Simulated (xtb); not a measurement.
# AlSiH5SO2 ((OH)2Al-S-SiH3): levels of theory compared

Aim: a comparison of 4 runs (GFN-FF, GFN2-xTB, GFN0-xTB, GFN1-xTB) of AlSiH5SO2 ((OH)2Al-S-SiH3). 

The results are computed with xtb 6.7.1.

3 further runs of the same task are left out: 3 set aside as unsound or not needed.

## Step 1: The structure to begin with

The species is AlSiH5SO2 (10 atoms), meant as a singlet with charge 0. Geometry: a GFN2-xTB relaxation, a rough one for these elements and not checked as a minimum.

Bond lengths: Al1–O2 1.643 Å, Al1–O3 1.649 Å, Al1–S4 2.195 Å, S4–Si5 2.154 Å, O2–H6 0.945 Å, O3–H7 0.946 Å, Si5–H8 1.457 Å, Si5–H9 1.459 Å, Si5–H10 1.460 Å. Some angles: O2–Al1–O3 125.5°, O2–Al1–S4 119.6°, O3–Al1–S4 114.9°, Al1–S4–Si5 101.1°, Al1–O2–H6 161.0°, Al1–O3–H7 156.8°, S4–Si5–H8 101.1°, S4–Si5–H9 110.6°, S4–Si5–H10 110.3°, H8–Si5–H9 111.6°.

## Step 2: Energy and forces at GFN-FF (run 1)

Contents of input.inp:

```
$chrg 0
$spin 0
$end
```

Contents of mol.xyz:

```xyz
10
(OH)2Al-S-SiH3
Al    -0.75386     0.44216     0.98935
O     -1.94098     0.70272     2.09518
O      0.67960     1.25467     0.91457
S     -1.02210    -1.10108    -0.54792
Si     0.84310    -0.95092    -1.61446
H     -2.75611     0.62286     2.56646
H      1.33220     1.89122     1.16738
H      0.65472    -1.95446    -2.65344
H      1.00549     0.38422    -2.18117
H      1.95796    -1.29139    -0.73595
```

On the command line:

```bash
xtb mol.xyz --grad --input input.inp --gff --parallel 1 > run.log
```

The program printed:

```text
* xtb version 6.7.1
[...]
         ::                     SUMMARY                     ::
         :::::::::::::::::::::::::::::::::::::::::::::::::::::
         :: total energy              -0.998181679110 Eh    ::
         :: gradient norm              0.058451175828 Eh/a0 ::
         ::.................................................::
         :: bond energy               -0.939817879810 Eh    ::
         :: angle energy               0.019156433908 Eh    ::
         :: torsion energy             0.000759545126 Eh    ::
         :: repulsion energy           0.079533336431 Eh    ::
         :: electrostat energy        -0.152684765335 Eh    ::
         :: dispersion energy         -0.004849231979 Eh    ::
         :: HB energy                 -0.000000002305 Eh    ::
         :: XB energy                  0.000000000000 Eh    ::
         :: bonded atm energy         -0.000279115146 Eh    ::
         :: external energy            0.000000000000 Eh    ::
         :: add. restraining           0.000000000000 Eh    ::
         :: total charge              -0.000000000000 e     ::
[...]
molecular dipole:
                 x           y           z       tot (Debye)
 q only:        0.370      -0.091      -0.348       1.311
           -------------------------------------------------
          | TOTAL ENERGY               -0.998181679110 Eh   |
          | GRADIENT NORM               0.058451175828 Eh/α |
           -------------------------------------------------
########################################################################
[WARNING] Runtime exception occurred
-1- gfnff_setup: Could not read topology file.
########################################################################
[...]
```

Standard error:

```text
normal termination of xtb
```

Run time: 0.044 s. Hardware: 1 thread of Intel Xeon Platinum 8375C at 2.90GHz (Ice Lake), shared host.

## Step 3: Energy and gradient at GFN2-xTB (run 2)

mol.xyz is that of step 2.

On the command line:

```bash
xtb mol.xyz --grad --json --parallel 1 > mol.out
```

The program printed:

```text
* xtb version 6.7.1
[...]
          :  # basis functions                  43          :
[...]
          :  # electrons                        30          :
[...]
          :  Hamiltonian                  GFN2-xTB          :
[...]
          :  net charge                          0          :
          :  unpaired electrons                  0          :
[...]
   *** convergence criteria satisfied after 15 iterations ***
[...]
         ::                     SUMMARY                     ::
         :::::::::::::::::::::::::::::::::::::::::::::::::::::
         :: total energy             -16.921669634463 Eh    ::
         :: gradient norm              0.000314735852 Eh/a0 ::
         :: HOMO-LUMO gap              3.448617011473 eV    ::
         ::.................................................::
         :: SCC energy               -17.041794463999 Eh    ::
         :: -> isotropic ES            0.108001463334 Eh    ::
         :: -> anisotropic ES          0.001343661114 Eh    ::
         :: -> anisotropic XC         -0.001867393293 Eh    ::
         :: -> dispersion             -0.006712205363 Eh    ::
         :: repulsion energy           0.120124829536 Eh    ::
         :: add. restraining           0.000000000000 Eh    ::
         :: total charge               0.000000000000 e     ::
         :::::::::::::::::::::::::::::::::::::::::::::::::::::
[...]
        15        2.0000           -0.3720429             -10.1238 (HOMO)
        16                         -0.2453086              -6.6752 (LUMO)
[...]
          | TOTAL ENERGY              -16.921669634463 Eh   |
          | GRADIENT NORM               0.000314735852 Eh/α |
          | HOMO-LUMO GAP               3.448617011473 eV   |
           -------------------------------------------------
[...]
```

Standard error:

```text
normal termination of xtb
```

Run time: 0.051 s. Hardware: 1 thread of Intel Xeon Platinum 8375C at 2.90GHz (Ice Lake), shared host.

Run 3 isn't shown in full; the table further down has it.

## Step 4: Energy and forces at GFN1-xTB (run 4)

Contents of geom.xyz:

```xyz
10

Al    -0.75386000     0.44216000     0.98935000
O     -1.94098000     0.70272000     2.09518000
O      0.67960000     1.25467000     0.91457000
S     -1.02210000    -1.10108000    -0.54792000
Si     0.84310000    -0.95092000    -1.61446000
H     -2.75611000     0.62286000     2.56646000
H      1.33220000     1.89122000     1.16738000
H      0.65472000    -1.95446000    -2.65344000
H      1.00549000     0.38422000    -2.18117000
H      1.95796000    -1.29139000    -0.73595000
```

On the command line:

```bash
xtb geom.xyz --grad --json --gfn 1 | tee out.txt
```

The program printed:

```text
* xtb version 6.7.1
[...]
          :  # basis functions                  48          :
[...]
          :  # electrons                        30          :
[...]
          :  Hamiltonian                  GFN1-xTB          :
[...]
          :  net charge                          0          :
          :  unpaired electrons                  0          :
[...]
   *** convergence criteria satisfied after 11 iterations ***
[...]
         ::                     SUMMARY                     ::
         :::::::::::::::::::::::::::::::::::::::::::::::::::::
         :: total energy             -19.152638756978 Eh    ::
         :: gradient norm              0.051433774507 Eh/a0 ::
         :: HOMO-LUMO gap              4.603428350507 eV    ::
         ::.................................................::
         :: SCC energy               -19.266712092518 Eh    ::
         :: -> electrostatic           0.101055101207 Eh    ::
         :: repulsion energy           0.117728147008 Eh    ::
         :: dispersion energy         -0.003654811468 Eh    ::
         :: halogen bond corr.         0.000000000000 Eh    ::
         :: add. restraining           0.000000000000 Eh    ::
         :: total charge               0.000000000000 e     ::
         :::::::::::::::::::::::::::::::::::::::::::::::::::::
[...]
        15        2.0000           -0.4209228             -11.4539 (HOMO)
        16                         -0.2517499              -6.8505 (LUMO)
[...]
          | TOTAL ENERGY              -19.152638756978 Eh   |
          | GRADIENT NORM               0.051433774507 Eh/α |
          | HOMO-LUMO GAP               4.603428350507 eV   |
           -------------------------------------------------
[...]
```

Standard error:

```text
normal termination of xtb
```

Wall time 0.063 s (1 thread of Intel Xeon Platinum 8375C at 2.90GHz (Ice Lake), shared host).

## Step 5: The series

| run | level | energy (Eh) | dipole moment (D) | dispersion energy (kJ/mol) | largest force (eV/Å) | wall time |
| --- | --- | --- | --- | --- | --- | --- |
| 1 | GFN-FF | -0.998182 | 1.31 | -12.73 | 1.626 | 0.044 s |
| 2 | GFN2-xTB | -16.921670 | 2.77 | -17.62 | 0.010 | 0.051 s |
| 3 | GFN0-xTB | -15.770179 | 3.38 | -7.19 | 1.124 | 0.039 s |
| 4 | GFN1-xTB | -19.152639 | 2.10 | -9.60 | 1.640 | 0.063 s |

## Step 6: Outcome

```
                       quantity         value
            run 4: total energy  -19.15264 Eh
           run 4: dipole moment        2.10 D
             run 4: HOMO energy     -11.45 eV
             run 4: LUMO energy      -6.85 eV
           run 4: HOMO–LUMO gap       4.60 eV
       run 4: dispersion energy  -9.60 kJ/mol
run 4: largest force on an atom    1.640 eV/Å
```

What this shows: The dipole moment (its size) runs from 1.31 D (GFN-FF) to 3.38 D (GFN0-xTB). Over runs 2, 3, 4 the HOMO–LUMO gap runs from 3.45 eV (GFN2-xTB) to 4.90 eV (GFN0-xTB). Force-field and semi-empirical energies have zeros of their own, so their totals don't compare. All runs together took 0.2 s, the longest 0.063 s.
